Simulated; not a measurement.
# NaTe: one candidate of a structure search, part 3 of 4

Aim: relax a trial structure of NaTe and see where it ends.

DFT PBE, scalar-relativistic, plane waves, PAW. The steps go on from the part before.

## Step 4: Final relaxation

The end of the coarse run is made exact in the group found at a tolerance of 0.06 Å and reduced to its primitive cell, now 2 atoms.

input.yaml

```yaml
crystal:
  lattice:
    - [-1.5581162983, 2.8947317815, 3.2138358057]
    - [1.5581162983, -2.8947317815, 3.2138358057]
    - [1.5581162983, 2.8947317815, -3.2138358057]
  atoms:
    - { symbol: Na, position: [0.5, 0.5, 0.0] }
    - { symbol: Te, position: [0.0, 0.0, 0.0] }
basis:
  ecutwfc: 420
kpoints:
  mp_grid: { grid: [10, 10, 10] }
hamiltonian:
  xc: pbe
scf:
  occupations: { method: gaussian, width: 0.02 }
output:
  forces: true
  stress: true
  eigenvalues: true
  write_density: true
  write_potential: true
  elf: true
  volumetric_format: npy
relax:
  adjacent_minimum: "off"
  f_tol: 0.01
  max_steps: 80
  cell: { stress_tol: 0.05 }
```

Launch:

```sh
$ dft run input.yaml --threads 1 --pin off --max-ram 2048MiB --backend cpu --events-out ev --progress --plain --runs-dir out
```

The log of the run:

```text
Warning: RAYON_NUM_THREADS=1 ignored (pool sized by the plan → 1); use --threads N
Engine: dft, aarch64-unknown-linux-gnu
Pseudopotentials: kind: paw
Pseudopotential: Na, paw, valence charge 9, recommended cutoff 420 eV (normal), Na.paw
Pseudopotential: Te, paw, valence charge 16, recommended cutoff 420 eV (normal), Te.paw
Functional definition: PBE
  parameter kappa = 0.804
  parameter beta = 0.06672455060314922
  exchange = pbe_x(kappa = kappa, mu = beta*pi^2/3)
  correlation = pbe_c(beta = beta)
Crystal: 2 atoms, lattice volume = 57.982 Å³
Basis set: ecut = 420 eV, 1143 PW (Γ), exchange–correlation on 64×64×64 points (8 copies of the dense FFT grid, shifted against one another)
Bands: 17, of which v1, the nominal top of the filled ones, is band 13 counted from 1 (12 counted from 0)
Symmetry: 8 space group operations
Space group: Immm (ITA 71), of the structure as read, at distance tolerance 3.9e-5 Å
k-points: 171 of 1000
Non-local potential: Na, projectors of the file, l = 0: 3, l = 1: 2, l = 2: 1
Non-local potential: Te, projectors of the file, l = 0: 2, l = 1: 2, l = 2: 2, l = 3: 2
PAW form: soft (Blöchl's): semilocal exchange-correlation on the pseudo side does not see the compensation charge
PAW one-centre angular grid: Na, 110 points (default); XC on 64 Gauss nodes
PAW one-centre angular grid: Te, 590 points (default); XC on 64 Gauss nodes
Initial density: superposition of atomic densities (neutral atoms: chi_scale 0, normalization atom), corrected by the library's trained network
Initial wavefunctions: pseudopotential atomic-orbital guess
Functional: x = pbe(κ = 0.804, μ = 0.2195149727645171), c = pbe(β = 0.06672455060314922)
SCF iter   1: F=—  HF=-8467.589520 eV  |F-HF|=—  |Δ(HF+E_count)|=         —  Δρ=3.17e-3  dr2=9.59e-3  ethr=1.77e-3  ⟨swp⟩=6.1  Hψ=15678  notcnv=0
preconditioner: auto → none  [insulator: Δε(μ)=0.069 eV  Ē_g=9.992 eV  σ=0.020 eV  W_gap=0.98  n_scr=16 (ndim 8)  ℏωp=12.9 eV  f_vac=0.011  D(μ)=0.01/eV (n_scr^D=0)  ε∞_Penn≈2.7]
SCF iter   2: F=—  HF=-8467.585502 eV  |F-HF|=—  |Δ(HF+E_count)|=   4.02e-3  Δρ=7.83e-4  dr2=5.12e-4  ethr=3.84e-5  ⟨swp⟩=2.6  Hψ=5702  notcnv=0  defer=88
SCF iter   3: F=—  HF=-8467.585423 eV  |F-HF|=—  |Δ(HF+E_count)|=   7.84e-5  Δρ=1.63e-4  dr2=1.68e-5  ethr=2.05e-6  ⟨swp⟩=2.2  Hψ=4421  notcnv=0  defer=88
SCF iter   4: F=—  HF=-8467.585422 eV  |F-HF|=—  |Δ(HF+E_count)|=   1.53e-6  Δρ=6.19e-5  dr2=1.67e-6  ethr=6.71e-8  ⟨swp⟩=2.8  Hψ=4797  notcnv=0  defer=88
iter 5 did not close the SCF: its close was put off for the readings that it lacked (scf_convergence_deferred on its scf_iter line)
SCF iter   5: F=-8467.585426 eV  HF=-8467.585426 eV  |F-HF|=1.60e-7  |Δ(HF+E_count)|=   4.32e-6  Δρ=1.55e-5  dr2=9.33e-8  ethr=6.68e-9  ⟨swp⟩=2.0  Hψ=3412  notcnv=0  defer=88
SCF iter   6: F=-8467.585426 eV  HF=-8467.585426 eV  |F-HF|=2.94e-9  |Δ(HF+E_count)|=   1.94e-7  Δρ=2.87e-6  dr2=6.62e-9  ethr=3.73e-10  ⟨swp⟩=8.7  Hψ=18192  notcnv=0
SCF 1 converged in 6 iterations: F = -8467.585426 eV  dr2 = 6.62e-9
relax step   1: F+E_penalty+E_count = -8467.58542627 eV  Δ(F+E_penalty+E_count) = +0.000e0 eV  max|allowed force component| = 1.242e-29 eV/Å  Δτ_max = 0.0000 Å  P = +0.351 GPa  Ω = 57.982 Å³  (6 SCF iters, dr2 threshold 1.00e-7 eV, accepted)
Crystal: 2 atoms, lattice volume = 58.524 Å³
Initial density: handed on by an earlier stage of this run
Initial wavefunctions: those handed on with the density
iter 1 solved again at ethr=4.06e-7 eV; its pass at ethr=3.10e-3 eV (dr2=1.01e-4 eV) is discarded
SCF iter   1: F=—  HF=-8467.586889 eV  |F-HF|=—  |Δ(HF+E_count)|=         —  Δρ=3.29e-4  dr2=8.78e-5  ethr=4.06e-7  ⟨swp⟩=2.9  Hψ=20567  notcnv=0
preconditioner: auto → LDOS  [metal: Δε(μ)=0.017 eV  Ē_g=9.972 eV  σ=0.020 eV  W_gap=0.45  n_scr=16 (ndim 8)  ℏωp=12.8 eV  f_vac=0.013  D(μ)=0.83/eV (n_scr^D=4)  β→1.0]
SCF iter   2: F=—  HF=-8467.586854 eV  |F-HF|=—  |Δ(HF+E_count)|=   3.45e-5  Δρ=1.84e-4  dr2=1.08e-5  ethr=3.51e-7  ⟨swp⟩=2.0  Hψ=5039  notcnv=0
SCF iter   3: F=—  HF=-8467.586851 eV  |F-HF|=—  |Δ(HF+E_count)|=   2.98e-6  Δρ=5.48e-5  dr2=9.15e-7  ethr=4.31e-8  ⟨swp⟩=2.0  Hψ=5038  notcnv=0
SCF iter   4: F=-8467.586851 eV  HF=-8467.586851 eV  |F-HF|=1.44e-8  |Δ(HF+E_count)|=   2.12e-7  Δρ=8.66e-6  dr2=5.47e-8  ethr=8.00e-10  ⟨swp⟩=10.0  Hψ=21931  notcnv=0
SCF 2 converged in 4 iterations: F = -8467.586851 eV  dr2 = 5.47e-8
  Residual-converged pass: ⟨swp⟩=1.1  Hψ=3607  notcnv=0  max |occ|·‖R‖ = 7.0e-9 eV (tolerance 1.0e-8 eV)  dr2=5.47e-8  dr2_onsite=3.67e-10  max |Δocc| = 1.9e-10
relax step   2: F+E_penalty+E_count = -8467.58685117 eV  Δ(F+E_penalty+E_count) = -1.425e-3 eV  max|allowed force component| = 2.445e-29 eV/Å  Δτ_max = 0.0000 Å  P = +0.066 GPa  Ω = 58.524 Å³  energy of the carried Pulay correction = -5.248e-5 eV  (4 SCF iters, dr2 threshold 2.00e-7 eV, accepted)
Crystal: 2 atoms, lattice volume = 58.720 Å³
Basis set: ecut = 420 eV, 1147 PW (Γ), exchange–correlation on 64×64×64 points (8 copies of the dense FFT grid, shifted against one another)
iter 1 solved again at ethr=1.72e-7 eV; its pass at ethr=3.10e-3 eV (dr2=4.29e-5 eV) is discarded
SCF iter   1: F=—  HF=-8467.587148 eV  |F-HF|=—  |Δ(HF+E_count)|=         —  Δρ=2.47e-4  dr2=5.71e-5  ethr=1.72e-7  ⟨swp⟩=3.1  Hψ=19989  notcnv=0
preconditioner: auto → LDOS  [metal: Δε(μ)=0.006 eV  Ē_g=9.958 eV  σ=0.020 eV  W_gap=0.17  n_scr=16 (ndim 8)  ℏωp=12.8 eV  f_vac=0.012  D(μ)=0.97/eV (n_scr^D=4)  β→1.0]
SCF iter   2: F=—  HF=-8467.587118 eV  |F-HF|=—  |Δ(HF+E_count)|=   3.05e-5  Δρ=1.12e-4  dr2=4.24e-6  ethr=1.72e-7  ⟨swp⟩=2.0  Hψ=4012  notcnv=0
SCF iter   3: F=—  HF=-8467.587119 eV  |F-HF|=—  |Δ(HF+E_count)|=   1.37e-6  Δρ=3.45e-5  dr2=5.03e-7  ethr=1.70e-8  ⟨swp⟩=2.0  Hψ=5039  notcnv=0
SCF iter   4: F=-8467.587119 eV  HF=-8467.587119 eV  |F-HF|=3.61e-8  |Δ(HF+E_count)|=   1.39e-8  Δρ=1.09e-5  dr2=7.32e-8  ethr=4.14e-10  ⟨swp⟩=10.0  Hψ=21824  notcnv=0
SCF 3 converged in 4 iterations: F = -8467.587119 eV  dr2 = 7.32e-8
  Residual-converged pass: ⟨swp⟩=1.0  Hψ=3593  notcnv=0  max |occ|·‖R‖ = 7.0e-9 eV (tolerance 1.0e-8 eV)  dr2=7.32e-8  dr2_onsite=1.14e-8  max |Δocc| = 1.3e-10
relax step   3: F+E_penalty+E_count = -8467.58711891 eV  Δ(F+E_penalty+E_count) = -2.677e-4 eV  max|allowed force component| = 2.603e-29 eV/Å  Δτ_max = 0.0000 Å  P = -0.018 GPa  Ω = 58.720 Å³  energy of the carried Pulay correction = -7.078e-5 eV  (4 SCF iters, dr2 threshold 1.04e-7 eV, accepted)
Crystal: 2 atoms, lattice volume = 58.632 Å³
iter 1 solved again at ethr=4.43e-8 eV; its pass at ethr=3.10e-3 eV (dr2=1.11e-5 eV) is discarded
SCF iter   1: F=—  HF=-8467.587187 eV  |F-HF|=—  |Δ(HF+E_count)|=         —  Δρ=1.35e-4  dr2=1.63e-5  ethr=4.43e-8  ⟨swp⟩=3.1  Hψ=19648  notcnv=0
preconditioner: auto → LDOS  [metal: Δε(μ)=0.002 eV  Ē_g=9.963 eV  σ=0.020 eV  W_gap=0.06  n_scr=16 (ndim 8)  ℏωp=12.8 eV  f_vac=0.012  D(μ)=1.00/eV (n_scr^D=4)  β→1.0]
SCF iter   2: F=—  HF=-8467.587168 eV  |F-HF|=—  |Δ(HF+E_count)|=   1.91e-5  Δρ=5.88e-5  dr2=1.30e-6  ethr=4.43e-8  ⟨swp⟩=2.0  Hψ=4006  notcnv=0
SCF iter   3: F=—  HF=-8467.587168 eV  |F-HF|=—  |Δ(HF+E_count)|=   7.08e-8  Δρ=1.82e-5  dr2=1.12e-7  ethr=5.21e-9  ⟨swp⟩=2.0  Hψ=5039  notcnv=0
SCF iter   4: F=-8467.587167 eV  HF=-8467.587167 eV  |F-HF|=1.11e-9  |Δ(HF+E_count)|=   2.84e-8  Δρ=3.84e-6  dr2=9.36e-9  ethr=6.68e-11  ⟨swp⟩=9.1  Hψ=21131  notcnv=0
SCF 4 converged in 4 iterations: F = -8467.587167 eV  dr2 = 9.36e-9
relax step   4: F+E_penalty+E_count = -8467.58716749 eV  Δ(F+E_penalty+E_count) = -4.859e-5 eV  max|allowed force component| = 2.524e-29 eV/Å  Δτ_max = 0.0000 Å  P = +0.024 GPa  Ω = 58.632 Å³  energy of the carried Pulay correction = -6.335e-5 eV  (4 SCF iters, dr2 threshold 1.67e-8 eV, accepted)
Initial wavefunctions: pseudopotential atomic-orbital guess (no wavefunctions were taken with the density)
iter 1 solved again at ethr=5.05e-7 eV; its pass at ethr=3.10e-3 eV (dr2=1.26e-4 eV) is discarded
SCF iter   1: F=—  HF=-8467.586793 eV  |F-HF|=—  |Δ(HF+E_count)|=         —  Δρ=1.87e-4  dr2=4.74e-7  ethr=5.05e-7  ⟨swp⟩=3.1  Hψ=22863  notcnv=0
preconditioner: auto → LDOS  [metal: Δε(μ)=0.004 eV  Ē_g=9.965 eV  σ=0.020 eV  W_gap=0.11  n_scr=16 (ndim 8)  ℏωp=12.8 eV  f_vac=0.012  D(μ)=0.98/eV (n_scr^D=4)  β→1.0]
SCF iter   2: F=—  HF=-8467.587228 eV  |F-HF|=—  |Δ(HF+E_count)|=   4.35e-4  Δρ=9.25e-6  dr2=3.36e-8  ethr=1.90e-9  ⟨swp⟩=2.2  Hψ=5101  notcnv=0
SCF iter   3: F=—  HF=-8467.587228 eV  |F-HF|=—  |Δ(HF+E_count)|=  9.02e-10  Δρ=4.54e-6  dr2=5.73e-9  ethr=1.34e-10  ⟨swp⟩=2.0  Hψ=5039  notcnv=0
SCF iter   4: F=—  HF=-8467.587228 eV  |F-HF|=—  |Δ(HF+E_count)|=   6.77e-9  Δρ=5.78e-7  dr2=1.88e-10  ethr=2.29e-11  ⟨swp⟩=2.0  Hψ=4926  notcnv=0
SCF iter   5: F=-8467.587228 eV  HF=-8467.587228 eV  |F-HF|=3.46e-11  |Δ(HF+E_count)|=  3.66e-10  Δρ=1.57e-7  dr2=1.25e-11  ethr=1.00e-12  ⟨swp⟩=6.9  Hψ=13332  notcnv=0
SCF 5 converged in 5 iterations: F = -8467.587228 eV  dr2 = 1.25e-11
relax step   5: F+E_penalty+E_count = -8467.58722779 eV  Δ(F+E_penalty+E_count) = -6.030e-5 eV  max|allowed force component| = 2.524e-29 eV/Å  Δτ_max = 0.0000 Å  P = +0.023 GPa  Ω = 58.632 Å³  stress off target by 4.84e-2 GPa  SCF on the basis re-selected at this cell (its energy is not comparable with the rows above)  (5 SCF iters)
basis re-selected at this cell: Δ(F+E_penalty+E_count) = -6.030e-5 eV, ΔP = -0.001 GPa vs the last step (what re-selecting the basis moved, of the pressure what is left beyond the Pulay correction that the steps carried, after the strain that the cell walked since its last selection, with what the two solves' SCF thresholds leave and, on support functions, any second-order correction that the steps lacked; it is no measure of the basis error at this ecutwfc). This SCF's stress stands 4.84e-2 GPa from its target on what of the cell is left free (relax.cell.stress_tol is 5.00e-2 GPa) and its largest allowed force component is 2.52e-29 eV/Å (relax.f_tol is 1.00e-2 eV/Å): within both
SCF converged after 5 iterations
Free energy (F): -8467.587228 eV
Harris-Foulkes:  -8467.587228 eV  (|F-HF|=3.46e-11)
Internal energy: -8467.587031 eV  (E = F + TS)
E sigma→0 (E₀):  -8467.587129 eV
Entropy (-TS):   -0.000197 eV (-0.098 meV/atom)
Fermi energy:    5.667848 eV
--- Per-component energies (eV) ---
  E_band       = -493.751364
  E_kinetic    = 301.345004
  E_local      = -2607.027241  (includes V_loc(G=0)·N_el)
  E_nonlocal   = -194.939893
  E_hartree    = 1290.839838
  E_xc         = -163.410572
  E_vxc        = -154.423051  (∫ρ·V_xc dr)
  E_paw        = -4925.800167  (= ΣΔE_a)
  E_vpaw       = -420.385645  (= ΣTr[D̂ρ^β])
  E_aug_tail   = -0.000211  (compensation charges beyond the density's cutoff)
  E_ewald      = -2168.593788
  E_smearing   = -0.000197  (= −TS)
  E_closure    = 0.000000  (closes the sum)
  Σ components = -8467.587228   (vs F -8467.587228, Δ=0.00e0)
--- Forces (eV/Å), atoms counted from 1 ---
  atom   1  Na    -0.00000000     0.00000000    -0.00000000
  atom   2  Te     0.00000000     0.00000000     0.00000000
  max |Σ_I F_I| component: 5.05e-29 eV/Å
--- Stress (GPa, compression-positive) ---
       -0.002194       0.000000       0.000000
        0.000000       0.022890      -0.000000
        0.000000      -0.000000       0.048366
  P = ⅓ Tr σ = 0.0230 GPa (0.230 kbar)
--- Band table (eV; the first three rows and the last of 171) ---
  k-point 0: bands = ["-46.2036", "-30.5400", "-30.4154", "-30.3951", "-30.1620", "-30.1571", "-18.1207", "-18.1071", "-18.0941", "-5.6332", "4.2426", "4.6688", "7.4512", "9.5453", "9.8967", "14.3198", "14.3663"]
  k-point 1: bands = ["-46.2030", "-30.5327", "-30.4174", "-30.3971", "-30.1619", "-30.1569", "-18.1300", "-18.1061", "-18.0932", "-5.4844", "4.2200", "4.7043", "7.7899", "8.3519", "10.1694", "14.3652", "14.4511"]
  k-point 2: bands = ["-46.2014", "-30.5137", "-30.4225", "-30.4021", "-30.1614", "-30.1563", "-18.1543", "-18.1034", "-18.0910", "-5.0515", "4.2463", "4.8290", "6.1028", "8.8233", "10.8734", "13.7319", "13.8890"]
  k-point 170: bands = ["-46.2035", "-30.5399", "-30.4153", "-30.3949", "-30.1623", "-30.1560", "-18.1211", "-18.1100", "-18.0979", "-5.1487", "2.6515", "2.8485", "7.3319", "9.1556", "14.0532", "15.1418", "16.2807"]
--- Relaxed structure (4 steps of the walk, 4 accepted, 1 SCFs on fresh bases) ---
  F+E_penalty+E_count = -8467.58722779 eV   max|allowed force component| = 2.524e-29 eV/Å   (the final SCF, on the basis selected at the relaxed cell)
  cell:  # Å, volume = 58.6315 Å³
    - [-1.572035652414755, 2.876035908566907, 3.242010869080091]
    - [1.572035652414755, -2.876035908566907, 3.242010869080091]
    - [1.572035652414755, 2.876035908566907, -3.242010869080091]
  atoms:
    - { symbol: Na, position: [0.5000000000000001, 0.5000000000000001, 0.0] }
    - { symbol: Te, position: [0.0, 0.0, 0.0] }
```

It took 50 s on 1 thread of Arm Neoverse V1, shared host; peak memory 0.45 GiB.

The steps of the relaxation:

```
step  energy from step 1 (eV/cell)  largest force component (eV/Å)  pressure (GPa)  volume (Å³)
   1                        0.0000                          0.0000            0.35        57.98
   2                       -0.0014                          0.0000            0.07        58.52
   3                       -0.0017                          0.0000           -0.02        58.72
   4                       -0.0017                          0.0000            0.02        58.63
   5                       -0.0018                          0.0000            0.02        58.63
```

Step 1 is the start. Step 5 repeats the geometry before it on a plane-wave basis chosen anew for that cell, so its energy need not be comparable with the rows above.

Lengths and angles in the start's conventional setting:

|  | before | after | change |
| --- | --- | --- | --- |
| a (Å) | 3.116 | 3.144 | +0.9 % |
| b (Å) | 5.789 | 5.752 | -0.6 % |
| c (Å) | 6.428 | 6.484 | +0.9 % |
| volume (Å³/atom) | 28.99 | 29.32 | +1.1 % |
| shortest distance (Å) | 3.116 | 3.144 | +0.9 % |
| space group (0.01 Å) | Immm | Immm | same |

The run keeps the 8 symmetry operations of the start, so it could not have lowered the symmetry.

Axes a, b and c in the maps are those of this run's conventional cell (a, b, c = 3.144, 5.752, 6.484 Å).

Density in a lattice plane of the grid's cell (edges 3.14 and 6.48 Å, at 0.000 of the third edge), which holds Na and Te.

Ten even steps from '0' (0.02 e/Å³) to '9' (20.73 e/Å³):
```
541000000014
110000000001
000000000000
000000000000
000000000000
000000000000
000000000000
000000000000
531000000013
972000000027
531000000013
000000000000
000000000000
000000000000
000000000000
000000000000
000000000000
110000000001
541000000014
862000000026
```
Columns run along the first of these edges and rows up along the second, over one cell in 12 and 20 even steps from the bottom left corner. Atoms in the plane (fractional): Na at (0.00, 0.50), Te at (0.00, 0.00).

ELF in the same plane.

Ten even steps from ' ' (0.01) to '@' (0.81):
```
    ::++++++==++++++::  
--==++****==--==****++==
########**==::==**######
@@@@@@%%++::..::++%%@@@@
%%%%##**--..  ..--**##%%
..........      ........
                        
**++--              --++
++**##--          --##**
..==##++          ++##==
++**##--          --##**
**++--              --++
                        
..........      ........
%%%%##**--..  ..--**##%%
@@@@@@%%++::..::++%%@@@@
########**==::==**######
--==++****==--==****++==
    ::++++++==++++++::  
++  ..==++++==++++==..  
```
Columns run along the first of these edges and rows up along the second, over one cell in 12 and 20 even steps from the bottom left corner. Atoms in the plane (fractional): Na at (0.00, 0.50), Te at (0.00, 0.00).

Both are smooth fields of the valence electrons: close to the nuclei they are not physical.

The highest ELF values outside the cores: 0.84 beside Te, off the lines to its neighbours, 1.5 Å from Te; 0.83 on the Te–Na line, 1.3 Å from Te.

(Part 3 of 4 ends here.)
